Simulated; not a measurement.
**GaMo2: one candidate structure**

Where does GaMo2 go from the start given, AlB2 type (P6/mmm, No. 191)?

Computed with an electronic-structure code (DFT PBE, scalar-relativistic, plane waves, PAW, unless a step's input says otherwise).

### 1 The starting structure

Symmetry: P6/mmm, No. 191, hexagonal system. The conventional cell has a = 3.613 Å, b = 3.613 Å, c = 3.901 Å, α = 90.00°, β = 90.00°, γ = 120.00°. Ga (site symmetry 6/mmm) is surrounded by 12 Mo at 2.86 Å. Mo (site symmetry -6m2) is surrounded by 3 Mo at 2.09 Å.

As a file:

```cif
data_structure
_symmetry_space_group_name_H-M 'P6/mmm'
_symmetry_Int_Tables_number 191
_cell_length_a 3.6129
_cell_length_b 3.6129
_cell_length_c 3.9009
_cell_angle_alpha 90.000
_cell_angle_beta 90.000
_cell_angle_gamma 120.000
_cell_volume 44.10
loop_
_atom_site_label
_atom_site_type_symbol
_atom_site_symmetry_multiplicity
_atom_site_Wyckoff_symbol
_atom_site_fract_x
_atom_site_fract_y
_atom_site_fract_z
_atom_site_occupancy
Ga1 Ga 1 a 0.00000 0.00000 0.00000 1
Mo1 Mo 2 d 0.33333 0.66667 0.50000 1
```

This is candidate A: AlB2 type (P6/mmm, No. 191).

### 2 Quick check of gap, pressure and forces (candidate A)

Contents of input.yaml:

```yaml
crystal:
  lattice:
    - [3.6128559847, 0.0, 0.0]
    - [-1.8064279924, 3.128825063, 0.0]
    - [0.0, 0.0, 3.900924236]
  atoms:
    - { symbol: Ga, position: [0.0, 0.0, 0.0] }
    - { symbol: Mo, position: [0.3333333333, 0.6666666667, 0.5] }
    - { symbol: Mo, position: [0.6666666667, 0.3333333333, 0.5] }
basis:
  ecutwfc: 420
kpoints:
  mp_grid: { grid: [6, 6, 6] }
hamiltonian:
  xc: pbe
scf:
  occupations: { method: gaussian, width: 0.1 }
  lower_state_search: "off"
output:
  forces: true
  stress: true
  eigenvalues: true
```

The run is started by

```console
dft run input.yaml --threads 1 --pin off --max-ram 2560MiB --backend cpu --events-out ev --progress --plain --runs-dir out
```

What it wrote (excerpt; [...] marks lines left out):

```text
[...]
SCF converged after 8 iterations
Free energy (F): -13688.970412 eV
[...]
E sigma→0 (E₀):  -13688.965945 eV
Entropy (-TS):   -0.008933 eV (-2.978 meV/atom)
Fermi energy:    19.491592 eV
[...]
--- Forces (eV/Å), atoms counted from 1 ---
  atom   1  Ga    -0.00000000    -0.00000000     0.00000000
  atom   2  Mo     0.00000000     0.00000000     0.00000000
  atom   3  Mo    -0.00000000    -0.00000000     0.00000000
[...]
--- Stress (GPa, compression-positive) ---
       99.703966      -0.000000       0.000000
       -0.000000      99.703966       0.000000
        0.000000       0.000000      21.690881
  P = ⅓ Tr σ = 73.6996 GPa (736.996 kbar)
--- Band table (eV; the first three rows and the last of 28) ---
  k-point 0: bands = ["-42.5781", "-40.1760", "-18.2702", "-18.2702", "-16.1750", "-14.4945", "-13.7771", "-13.7771", "4.5468", "4.5468", "4.5730", "4.5834", "4.5834", "9.6066", "14.8652", "16.2381", "16.2381", "17.7380", "17.7380", "19.9416", "20.1431", "20.1431", "21.6377", "21.6377", "21.6505"]
[...]
```

Wall time 2.2 s (1 thread of Arm Neoverse V1, shared host); peak memory 0.32 GiB.

Read-out: pressure 73.7 GPa, largest force 0.00 eV/Å, gap on this mesh none (metal). Stress or forces are large, so a loose relaxation on a coarse mesh comes first.

### 3 Coarse relaxation (candidate A)

input.yaml: that of step 2 with these lines changed.

```diff
@@ -12,3 +12,3 @@
 kpoints:
-  mp_grid: { grid: [6, 6, 6] }
+  mp_grid: { grid: [6, 6, 4] }
 hamiltonian:
@@ -22 +22,6 @@
   eigenvalues: true
+relax:
+  adjacent_minimum: "off"
+  f_tol: 0.04
+  max_steps: 70
+  cell: { stress_tol: 0.4 }
```

The run is started by

```console
dft run input.yaml --threads 1 --pin off --max-ram 2560MiB --backend cpu --events-out ev --progress --plain --runs-dir out
```

What it wrote:

```text
Warning: RAYON_NUM_THREADS=1 ignored (pool sized by the plan → 1); use --threads N
Engine: dft, aarch64-unknown-linux-gnu
Pseudopotentials: kind: paw
Pseudopotential: Ga, paw, valence charge 13, recommended cutoff 420 eV (normal), Ga.paw
Pseudopotential: Mo, paw, valence charge 14, recommended cutoff 420 eV (normal), Mo.paw
Functional definition: PBE
  parameter kappa = 0.804
  parameter beta = 0.06672455060314922
  exchange = pbe_x(kappa = kappa, mu = beta*pi^2/3)
  correlation = pbe_c(beta = beta)
Crystal: 3 atoms, lattice volume = 44.096 Å³
Basis set: ecut = 420 eV, 853 PW (Γ), exchange–correlation on 50×50×54 points (8 copies of the dense FFT grid, shifted against one another)
Bands: 25, of which v1, the nominal top of the filled ones, is band 21 counted from 1 (20 counted from 0)
Symmetry: 24 space group operations
Space group: P6/mmm (ITA 191), of the structure as read, at distance tolerance 3.5e-5 Å
k-points: 21 of 144
Non-local potential: Ga, projectors of the file, l = 0: 2, l = 1: 2, l = 2: 3, l = 3: 1
Non-local potential: Mo, projectors of the file, l = 0: 3, l = 1: 2, l = 2: 2, l = 3: 1
PAW form: soft (Blöchl's): semilocal exchange-correlation on the pseudo side does not see the compensation charge
PAW one-centre angular grid: Ga, 590 points (default); XC on 64 Gauss nodes
PAW one-centre angular grid: Mo, 590 points (default); XC on 64 Gauss nodes
Initial density: superposition of atomic densities (neutral atoms: chi_scale 0, normalization atom), corrected by the library's trained network
Initial wavefunctions: pseudopotential atomic-orbital guess
Functional: x = pbe(κ = 0.804, μ = 0.2195149727645171), c = pbe(β = 0.06672455060314922)
SCF iter   1: F=—  HF=-13688.988568 eV  |F-HF|=—  |Δ(HF+E_count)|=         —  Δρ=1.96e-2  dr2=2.56e-1  ethr=1.77e-3  ⟨swp⟩=5.2  Hψ=2110  notcnv=0
preconditioner: auto → Kerker (q_TF=auto, 2.695 Å⁻¹)  [metal: Δε(μ)=0.051 eV  Ē_g=10.945 eV  σ=0.100 eV  W_gap=0.28  n_scr=20 (ndim 8)  ℏωp=28.0 eV  f_vac=0.000  D(μ)=3.40/eV (n_scr^D=28)]
SCF iter   2: F=—  HF=-13688.951720 eV  |F-HF|=—  |Δ(HF+E_count)|=   3.68e-2  Δρ=1.14e-2  dr2=9.66e-2  ethr=6.25e-4  ⟨swp⟩=1.3  Hψ=701  notcnv=0  defer=4
SCF iter   3: F=—  HF=-13688.929140 eV  |F-HF|=—  |Δ(HF+E_count)|=   2.26e-2  Δρ=3.22e-3  dr2=5.15e-3  ethr=2.36e-4  ⟨swp⟩=2.1  Hψ=872  notcnv=0  defer=5
SCF iter   4: F=—  HF=-13688.926356 eV  |F-HF|=—  |Δ(HF+E_count)|=   2.78e-3  Δρ=1.48e-3  dr2=7.77e-4  ethr=1.26e-5  ⟨swp⟩=2.0  Hψ=806  notcnv=0  defer=10
SCF iter   5: F=—  HF=-13688.926118 eV  |F-HF|=—  |Δ(HF+E_count)|=   2.38e-4  Δρ=2.33e-4  dr2=2.67e-5  ethr=1.90e-6  ⟨swp⟩=2.1  Hψ=787  notcnv=0  defer=10
SCF iter   6: F=—  HF=-13688.926074 eV  |F-HF|=—  |Δ(HF+E_count)|=   4.43e-5  Δρ=5.76e-5  dr2=1.63e-6  ethr=6.50e-8  ⟨swp⟩=2.6  Hψ=811  notcnv=0  defer=11
SCF iter   7: F=-13688.926074 eV  HF=-13688.926074 eV  |F-HF|=2.27e-9  |Δ(HF+E_count)|=   1.54e-7  Δρ=1.28e-5  dr2=6.34e-8  ethr=2.44e-10  ⟨swp⟩=5.4  Hψ=2264  notcnv=0
SCF 1 converged in 7 iterations: F = -13688.926074 eV  dr2 = 6.34e-8
relax step   1: F+E_penalty+E_count = -13688.92607402 eV  Δ(F+E_penalty+E_count) = +0.000e0 eV  max|allowed force component| = 3.701e-16 eV/Å  Δτ_max = 0.0000 Å  P = +74.026 GPa  Ω = 44.096 Å³  (7 SCF iters, dr2 threshold 1.00e-7 eV, accepted)
Crystal: 3 atoms, lattice volume = 49.134 Å³
Basis set: ecut = 420 eV, 961 PW (Γ), exchange–correlation on 50×50×54 points (8 copies of the dense FFT grid, shifted against one another)
Initial density: handed on by an earlier stage of this run
Initial wavefunctions: those handed on with the density
iter 1 solved again at ethr=2.25e-4 eV; its pass at ethr=3.10e-3 eV (dr2=9.21e-2 eV) is discarded
SCF iter   1: F=—  HF=-13691.020772 eV  |F-HF|=—  |Δ(HF+E_count)|=         —  Δρ=1.02e-2  dr2=9.08e-2  ethr=2.25e-4  ⟨swp⟩=1.0  Hψ=3275  notcnv=0
preconditioner: auto → Kerker (q_TF=auto, 2.647 Å⁻¹)  [metal: Δε(μ)=0.046 eV  Ē_g=10.168 eV  σ=0.100 eV  W_gap=0.26  n_scr=20 (ndim 8)  ℏωp=26.5 eV  f_vac=0.000  D(μ)=2.52/eV (n_scr^D=20)]
SCF iter   2: F=—  HF=-13691.008847 eV  |F-HF|=—  |Δ(HF+E_count)|=   1.19e-2  Δρ=5.37e-3  dr2=2.96e-2  ethr=2.21e-4  ⟨swp⟩=1.3  Hψ=534  notcnv=0
SCF iter   3: F=—  HF=-13691.002416 eV  |F-HF|=—  |Δ(HF+E_count)|=   6.43e-3  Δρ=1.29e-3  dr2=1.27e-3  ethr=7.21e-5  ⟨swp⟩=2.2  Hψ=723  notcnv=0
SCF iter   4: F=—  HF=-13691.002135 eV  |F-HF|=—  |Δ(HF+E_count)|=   2.81e-4  Δρ=7.90e-4  dr2=2.79e-4  ethr=3.09e-6  ⟨swp⟩=2.1  Hψ=844  notcnv=0
SCF iter   5: F=—  HF=-13691.001925 eV  |F-HF|=—  |Δ(HF+E_count)|=   2.10e-4  Δρ=2.76e-4  dr2=5.02e-5  ethr=6.82e-7  ⟨swp⟩=2.3  Hψ=775  notcnv=0
SCF iter   6: F=—  HF=-13691.001878 eV  |F-HF|=—  |Δ(HF+E_count)|=   4.75e-5  Δρ=4.90e-5  dr2=1.93e-6  ethr=1.22e-7  ⟨swp⟩=2.0  Hψ=795  notcnv=0
SCF iter   7: F=-13691.001877 eV  HF=-13691.001877 eV  |F-HF|=3.07e-8  |Δ(HF+E_count)|=   2.72e-7  Δρ=9.30e-6  dr2=6.85e-8  ethr=7.32e-10  ⟨swp⟩=6.9  Hψ=2598  notcnv=0
SCF 2 converged in 7 iterations: F = -13691.001877 eV  dr2 = 6.85e-8
relax step   2: F+E_penalty+E_count = -13691.00187729 eV  Δ(F+E_penalty+E_count) = -2.076e0 eV  max|allowed force component| = 4.688e-16 eV/Å  Δτ_max = 0.0000 Å  P = +34.104 GPa  Ω = 49.134 Å³  energy of the carried Pulay correction = -1.956e-3 eV  (7 SCF iters, dr2 threshold 3.00e-7 eV, accepted)
Crystal: 3 atoms, lattice volume = 52.888 Å³
Basis set: ecut = 420 eV, 1057 PW (Γ), exchange–correlation on 50×50×54 points (8 copies of the dense FFT grid, shifted against one another)
iter 1 solved again at ethr=8.08e-5 eV; its pass at ethr=3.10e-3 eV (dr2=3.31e-2 eV) is discarded
SCF iter   1: F=—  HF=-13692.001332 eV  |F-HF|=—  |Δ(HF+E_count)|=         —  Δρ=9.24e-3  dr2=3.15e-2  ethr=8.08e-5  ⟨swp⟩=2.0  Hψ=3435  notcnv=0
preconditioner: auto → Kerker (q_TF=auto, 2.615 Å⁻¹)  [metal: Δε(μ)=0.038 eV  Ē_g=9.598 eV  σ=0.100 eV  W_gap=0.20  n_scr=20 (ndim 8)  ℏωp=25.5 eV  f_vac=0.000  D(μ)=5.07/eV (n_scr^D=70)]
SCF iter   2: F=—  HF=-13691.996637 eV  |F-HF|=—  |Δ(HF+E_count)|=   4.69e-3  Δρ=4.75e-3  dr2=1.09e-2  ethr=7.67e-5  ⟨swp⟩=1.1  Hψ=528  notcnv=0
SCF iter   3: F=—  HF=-13691.995166 eV  |F-HF|=—  |Δ(HF+E_count)|=   1.47e-3  Δρ=8.82e-4  dr2=4.49e-4  ethr=2.66e-5  ⟨swp⟩=2.4  Hψ=895  notcnv=0
SCF iter   4: F=—  HF=-13691.995182 eV  |F-HF|=—  |Δ(HF+E_count)|=   1.64e-5  Δρ=4.85e-4  dr2=1.40e-4  ethr=1.10e-6  ⟨swp⟩=2.7  Hψ=1015  notcnv=0
SCF iter   5: F=—  HF=-13691.995104 eV  |F-HF|=—  |Δ(HF+E_count)|=   7.88e-5  Δρ=1.88e-4  dr2=1.52e-5  ethr=3.41e-7  ⟨swp⟩=2.6  Hψ=806  notcnv=0
SCF iter   6: F=—  HF=-13691.995099 eV  |F-HF|=—  |Δ(HF+E_count)|=   4.69e-6  Δρ=5.63e-5  dr2=1.34e-6  ethr=3.70e-8  ⟨swp⟩=2.2  Hψ=829  notcnv=0
SCF iter   7: F=-13691.995099 eV  HF=-13691.995099 eV  |F-HF|=4.44e-8  |Δ(HF+E_count)|=   1.29e-8  Δρ=1.17e-5  dr2=1.04e-7  ethr=7.32e-10  ⟨swp⟩=7.0  Hψ=2599  notcnv=0
SCF 3 converged in 7 iterations: F = -13691.995099 eV  dr2 = 1.04e-7
relax step   3: F+E_penalty+E_count = -13691.99509893 eV  Δ(F+E_penalty+E_count) = -9.932e-1 eV  max|allowed force component| = 1.480e-16 eV/Å  Δτ_max = 0.0000 Å  P = +12.914 GPa  Ω = 52.888 Å³  energy of the carried Pulay correction = -3.346e-3 eV  (7 SCF iters, dr2 threshold 3.00e-7 eV, accepted)
[... from here on, the SCF cycles and remarks between the steps are left out ...]
relax step   4: F+E_penalty+E_count = -13692.55896350 eV  Δ(F+E_penalty+E_count) = -5.639e-1 eV  max|allowed force component| = 5.551e-17 eV/Å  Δτ_max = 0.0000 Å  P = +2.204 GPa  Ω = 54.103 Å³  energy of the carried Pulay correction = -3.875e-3 eV  (7 SCF iters, dr2 threshold 3.00e-7 eV, accepted)
relax step   5: F+E_penalty+E_count = -13692.93821783 eV  Δ(F+E_penalty+E_count) = -3.793e-1 eV  max|allowed force component| = 1.850e-16 eV/Å  Δτ_max = 0.0000 Å  P = -1.835 GPa  Ω = 53.363 Å³  energy of the carried Pulay correction = -3.737e-3 eV  (7 SCF iters, dr2 threshold 3.00e-7 eV, accepted)
relax step   6: F+E_penalty+E_count = -13693.29682160 eV  Δ(F+E_penalty+E_count) = -3.586e-1 eV  max|allowed force component| = 1.110e-16 eV/Å  Δτ_max = 0.0000 Å  P = -2.083 GPa  Ω = 51.709 Å³  energy of the carried Pulay correction = -3.271e-3 eV  (7 SCF iters, dr2 threshold 3.00e-7 eV, accepted)
relax step   7: F+E_penalty+E_count = -13693.61165030 eV  Δ(F+E_penalty+E_count) = -3.148e-1 eV  max|allowed force component| = 1.850e-16 eV/Å  Δτ_max = 0.0000 Å  P = -2.053 GPa  Ω = 49.888 Å³  energy of the carried Pulay correction = -2.724e-3 eV  (7 SCF iters, dr2 threshold 3.00e-7 eV, accepted)
relax step   8: F+E_penalty+E_count = -13693.73121234 eV  Δ(F+E_penalty+E_count) = -1.196e-1 eV  max|allowed force component| = 2.159e-16 eV/Å  Δτ_max = 0.0000 Å  P = +2.027 GPa  Ω = 47.729 Å³  energy of the carried Pulay correction = -2.022e-3 eV  (6 SCF iters, dr2 threshold 3.00e-7 eV, accepted)
relax step   9: F+E_penalty+E_count = -13693.73369267 eV  Δ(F+E_penalty+E_count) = -2.480e-3 eV  max|allowed force component| = 1.110e-16 eV/Å  Δτ_max = 0.0000 Å  P = -0.953 GPa  Ω = 48.279 Å³  energy of the carried Pulay correction = -2.237e-3 eV  (6 SCF iters, dr2 threshold 3.00e-7 eV, accepted)
relax step  10: F+E_penalty+E_count = -13693.73445230 eV  Δ(F+E_penalty+E_count) = -7.596e-4 eV  max|allowed force component| = 3.701e-17 eV/Å  Δτ_max = 0.0000 Å  P = -0.000 GPa  Ω = 48.086 Å³  energy of the carried Pulay correction = -2.163e-3 eV  (6 SCF iters, dr2 threshold 3.00e-7 eV, accepted)
relax step  11: F+E_penalty+E_count = -13693.83677722 eV  Δ(F+E_penalty+E_count) = -1.023e-1 eV  max|allowed force component| = 7.401e-17 eV/Å  Δτ_max = 0.0000 Å  P = +3.232 GPa  Ω = 48.086 Å³  stress off target by 4.75e0 GPa  SCF on the basis re-selected at this cell (its energy is not comparable with the rows above)  (7 SCF iters)
relax step  12: F+E_penalty+E_count = -13693.85375909 eV  Δ(F+E_penalty+E_count) = -1.698e-2 eV  max|allowed force component| = 3.701e-17 eV/Å  Δτ_max = 0.0000 Å  P = +0.529 GPa  Ω = 48.679 Å³  energy of the carried Pulay correction = -1.915e-4 eV  (6 SCF iters, dr2 threshold 3.00e-7 eV, accepted)
relax step  13: F+E_penalty+E_count = -13693.89236416 eV  Δ(F+E_penalty+E_count) = -3.861e-2 eV  max|allowed force component| = 1.480e-16 eV/Å  Δτ_max = 0.0000 Å  P = -1.235 GPa  Ω = 48.805 Å³  energy of the carried Pulay correction = -2.194e-4 eV  (6 SCF iters, dr2 threshold 3.00e-7 eV, accepted)
relax step  14: F+E_penalty+E_count = -13693.96044095 eV  Δ(F+E_penalty+E_count) = -6.808e-2 eV  max|allowed force component| = 9.252e-17 eV/Å  Δτ_max = 0.0000 Å  P = -1.185 GPa  Ω = 48.423 Å³  energy of the carried Pulay correction = -6.397e-5 eV  (6 SCF iters, dr2 threshold 3.00e-7 eV, accepted)
relax step  15: F+E_penalty+E_count = -13693.95673184 eV  Δ(F+E_penalty+E_count) = +3.709e-3 eV  max|allowed force component| = 6.785e-17 eV/Å  Δτ_max = 0.0000 Å  P = -0.301 GPa  Ω = 48.311 Å³  energy of the carried Pulay correction = -3.531e-5 eV  (6 SCF iters, dr2 threshold 3.00e-7 eV, rejected (line search))
relax step  16: F+E_penalty+E_count = -13693.96328878 eV  Δ(F+E_penalty+E_count) = -2.848e-3 eV  max|allowed force component| = 6.785e-17 eV/Å  Δτ_max = 0.0000 Å  P = +0.553 GPa  Ω = 47.990 Å³  energy of the carried Pulay correction = +7.558e-5 eV  (7 SCF iters, accepted)
relax step  17: F+E_penalty+E_count = -13693.96434697 eV  Δ(F+E_penalty+E_count) = -1.058e-3 eV  max|allowed force component| = 1.727e-16 eV/Å  Δτ_max = 0.0000 Å  P = +0.041 GPa  Ω = 48.148 Å³  energy of the carried Pulay correction = +2.321e-5 eV  (6 SCF iters, dr2 threshold 3.00e-7 eV, accepted)
Basis set: ecut = 420 eV, 951 PW (Γ), exchange–correlation on 64×64×40 points (8 copies of the dense FFT grid, shifted against one another)
iter 1 solved again at ethr=4.62e-8 eV; its pass at ethr=3.10e-3 eV (dr2=1.90e-5 eV) is discarded
SCF iter   1: F=—  HF=-13693.964001 eV  |F-HF|=—  |Δ(HF+E_count)|=         —  Δρ=5.66e-4  dr2=4.79e-6  ethr=4.62e-8  ⟨swp⟩=3.0  Hψ=3402  notcnv=0
preconditioner: auto → none  [metal: Δε(μ)=0.019 eV  Ē_g=9.497 eV  σ=0.100 eV  W_gap=0.11  n_scr=8 (ndim 8)  ℏωp=26.8 eV  f_vac=0.000  D(μ)=2.88/eV (n_scr^D=32)]
SCF iter   2: F=—  HF=-13693.964238 eV  |F-HF|=—  |Δ(HF+E_count)|=   2.37e-4  Δρ=2.82e-4  dr2=1.16e-6  ethr=1.17e-8  ⟨swp⟩=1.0  Hψ=525  notcnv=0
SCF iter   3: F=—  HF=-13693.964321 eV  |F-HF|=—  |Δ(HF+E_count)|=   8.35e-5  Δρ=2.41e-5  dr2=1.13e-7  ethr=2.82e-9  ⟨swp⟩=2.2  Hψ=778  notcnv=0
SCF iter   4: F=—  HF=-13693.964322 eV  |F-HF|=—  |Δ(HF+E_count)|=   2.72e-7  Δρ=6.18e-6  dr2=2.01e-9  ethr=2.74e-10  ⟨swp⟩=2.0  Hψ=773  notcnv=0
iter 5 did not close the SCF: its close was put off for the readings that it lacked (scf_convergence_deferred on its scf_iter line)
SCF iter   5: F=-13693.964322 eV  HF=-13693.964322 eV  |F-HF|=8.64e-10  |Δ(HF+E_count)|=   3.07e-8  Δρ=1.30e-6  dr2=1.44e-10  ethr=4.91e-12  ⟨swp⟩=2.1  Hψ=871  notcnv=0
SCF iter   6: F=-13693.964322 eV  HF=-13693.964322 eV  |F-HF|=1.82e-12  |Δ(HF+E_count)|=  8.89e-10  Δρ=1.41e-7  dr2=3.94e-12  ethr=1.00e-12  ⟨swp⟩=1.6  Hψ=1578  notcnv=0
SCF 18 converged in 6 iterations: F = -13693.964322 eV  dr2 = 3.94e-12
relax step  18: F+E_penalty+E_count = -13693.96432170 eV  Δ(F+E_penalty+E_count) = +2.527e-5 eV  max|allowed force component| = 2.714e-16 eV/Å  Δτ_max = 0.0000 Å  P = +0.043 GPa  Ω = 48.148 Å³  stress off target by 4.72e-2 GPa  SCF on the basis re-selected at this cell (its energy is not comparable with the rows above)  (6 SCF iters)
basis re-selected at this cell: Δ(F+E_penalty+E_count) = +2.527e-5 eV, ΔP = +0.002 GPa vs the last step (what re-selecting the basis moved, of the pressure what is left beyond the Pulay correction that the steps carried, after the strain that the cell walked since its last selection, with what the two solves' SCF thresholds leave and, on support functions, any second-order correction that the steps lacked; it is no measure of the basis error at this ecutwfc). The dense FFT grid was sized anew with the basis: this SCF ran on 32×32×20 points, the steps before it on 30×30×20, so part of this shift can come from that change (see relax.cell in the input reference). This SCF's stress stands 4.72e-2 GPa from its target on what of the cell is left free (relax.cell.stress_tol is 4.00e-1 GPa) and its largest allowed force component is 2.71e-16 eV/Å (relax.f_tol is 4.00e-2 eV/Å): within both
SCF converged after 6 iterations
Free energy (F): -13693.964322 eV
Harris-Foulkes:  -13693.964322 eV  (|F-HF|=1.82e-12)
Internal energy: -13693.949932 eV  (E = F + TS)
E sigma→0 (E₀):  -13693.957127 eV
Entropy (-TS):   -0.014389 eV (-4.796 meV/atom)
Fermi energy:    17.817247 eV
--- Per-component energies (eV) ---
  E_band       = -133.640311
  E_kinetic    = 1000.675080
  E_local      = -3301.163339  (includes V_loc(G=0)·N_el)
  E_nonlocal   = 713.802248
  E_hartree    = 1335.382793
  E_xc         = -435.646697
  E_vxc        = -515.575569  (∫ρ·V_xc dr)
  E_paw        = -8393.430749  (= ΣΔE_a)
  E_vpaw       = -702.144300  (= ΣTr[D̂ρ^β])
  E_aug_tail   = -0.000029  (compensation charges beyond the density's cutoff)
  E_ewald      = -4613.569240
  E_smearing   = -0.014389  (= −TS)
  E_closure    = 0.000000  (closes the sum)
  Σ components = -13693.964322   (vs F -13693.964322, Δ=0.00e0)
--- Forces (eV/Å), atoms counted from 1 ---
  atom   1  Ga     0.00000000     0.00000000     0.00000000
  atom   2  Mo     0.00000000    -0.00000000    -0.00000000
  atom   3  Mo    -0.00000000     0.00000000     0.00000000
  max |Σ_I F_I| component: 7.40e-17 eV/Å
--- Stress (GPa, compression-positive) ---
        0.041617       0.000000      -0.000000
        0.000000       0.041617      -0.000000
       -0.000000      -0.000000       0.047245
  P = ⅓ Tr σ = 0.0435 GPa (0.435 kbar)
--- Band table (eV; the first three rows and the last of 21) ---
  k-point 0: bands = ["-43.2932", "-43.0239", "-17.6870", "-17.6870", "-16.9348", "-16.7925", "-16.7925", "-16.7401", "2.5032", "2.7690", "2.7690", "2.8629", "2.8629", "7.8301", "13.6993", "13.9973", "13.9973", "15.2474", "16.5279", "16.5279", "18.5617", "18.5617", "19.5581", "20.4661", "20.4661"]
  k-point 1: bands = ["-43.2274", "-42.9620", "-17.6167", "-17.6167", "-17.4923", "-17.2471", "-16.7390", "-16.7390", "2.7325", "2.7498", "2.7498", "2.7724", "2.7724", "9.1978", "14.7652", "14.7652", "15.2966", "15.3248", "15.3248", "17.4475", "17.4475", "18.0939", "18.5908", "18.5908", "20.4040"]
  k-point 2: bands = ["-43.1607", "-42.8993", "-18.0167", "-17.7277", "-17.5452", "-17.5452", "-16.6849", "-16.6849", "2.6415", "2.6415", "2.7749", "2.7749", "2.9540", "12.5536", "13.2052", "13.9571", "13.9571", "15.8795", "15.8795", "17.0557", "17.0557", "17.5773", "17.5773", "20.5237", "22.7169"]
  k-point 20: bands = ["-43.0313", "-43.0313", "-17.8727", "-17.8727", "-17.6596", "-17.1185", "-17.1185", "-16.5597", "2.6452", "2.6452", "2.7974", "2.7974", "2.9478", "11.3867", "13.3449", "13.9500", "13.9500", "16.3352", "16.3352", "17.8108", "18.2380", "18.3535", "19.4556", "19.4556", "21.6819"]
--- Relaxed structure (16 steps of the walk, 15 accepted, 2 SCFs on fresh bases) ---
  F+E_penalty+E_count = -13693.96432170 eV   max|allowed force component| = 2.714e-16 eV/Å   (the final SCF, on the basis selected at the relaxed cell)
  cell:  # Å, volume = 48.1479 Å³
    - [4.536712483382818, 3.6249331749901806e-11, 0.0]
    - [-2.2683562417228016, 3.9289082602573835, 0.0]
    - [0.0, 0.0, 2.7012453557279863]
  atoms:
    - { symbol: Ga, position: [-1.3029207744593286e-34, -1.310168611551598e-34, 0.0] }
    - { symbol: Mo, position: [0.3333333333333333, 0.6666666666666666, 0.5000000000000001] }
    - { symbol: Mo, position: [0.6666666666666666, 0.33333333333333337, 0.5000000000000001] }
```

Wall time 38 s (1 thread of Arm Neoverse V1, shared host); peak memory 0.33 GiB.

The steps of the relaxation:

| step | energy from step 1 (eV/cell) | largest force component (eV/Å) | pressure (GPa) | volume (Å³) |
| --- | --- | --- | --- | --- |
| 1 | 0.0000 | 0.0000 | 74.03 | 44.10 |
| 2 | -2.0758 | 0.0000 | 34.10 | 49.13 |
| 3 | -3.0690 | 0.0000 | 12.91 | 52.89 |
| 4 | -3.6329 | 0.0000 | 2.20 | 54.10 |
| 5 | -4.0121 | 0.0000 | -1.84 | 53.36 |
| 6 | -4.3707 | 0.0000 | -2.08 | 51.71 |
| 7 | -4.6856 | 0.0000 | -2.05 | 49.89 |
| 8 | -4.8051 | 0.0000 | 2.03 | 47.73 |
| 9 | -4.8076 | 0.0000 | -0.95 | 48.28 |
| 10 | -4.8084 | 0.0000 | 0.00 | 48.09 |
| 11 | -4.9107 | 0.0000 | 3.23 | 48.09 |
| 12 | -4.9277 | 0.0000 | 0.53 | 48.68 |
| 13 | -4.9663 | 0.0000 | -1.24 | 48.80 |
| 14 | -5.0344 | 0.0000 | -1.19 | 48.42 |
| 15 | -5.0307 | 0.0000 | -0.30 | 48.31 |
| 16 | -5.0372 | 0.0000 | 0.55 | 47.99 |
| 17 | -5.0383 | 0.0000 | 0.04 | 48.15 |
| 18 | -5.0382 | 0.0000 | 0.04 | 48.15 |

Step 1 is the start. Steps 11, 18 each repeat the geometry before them on a plane-wave basis chosen anew, so the energy can jump there without any move. Step 15 was tried and not accepted.

|  | before | after | change |
| --- | --- | --- | --- |
| a (Å) | 3.613 | 4.537 | +25.6 % |
| b (Å) | 3.613 | 4.537 | +25.6 % |
| c (Å) | 3.901 | 2.701 | -30.8 % |
| volume (Å³/atom) | 14.70 | 16.05 | +9.2 % |
| shortest distance (Å) | 2.086 | 2.619 | +25.6 % |
| space group (0.01 Å) | P6/mmm | P6/mmm | same |

Forces and stress were held to the start's 24 operations: a distortion of lower symmetry was not tested.

(Part 1 of 2 ends here.)
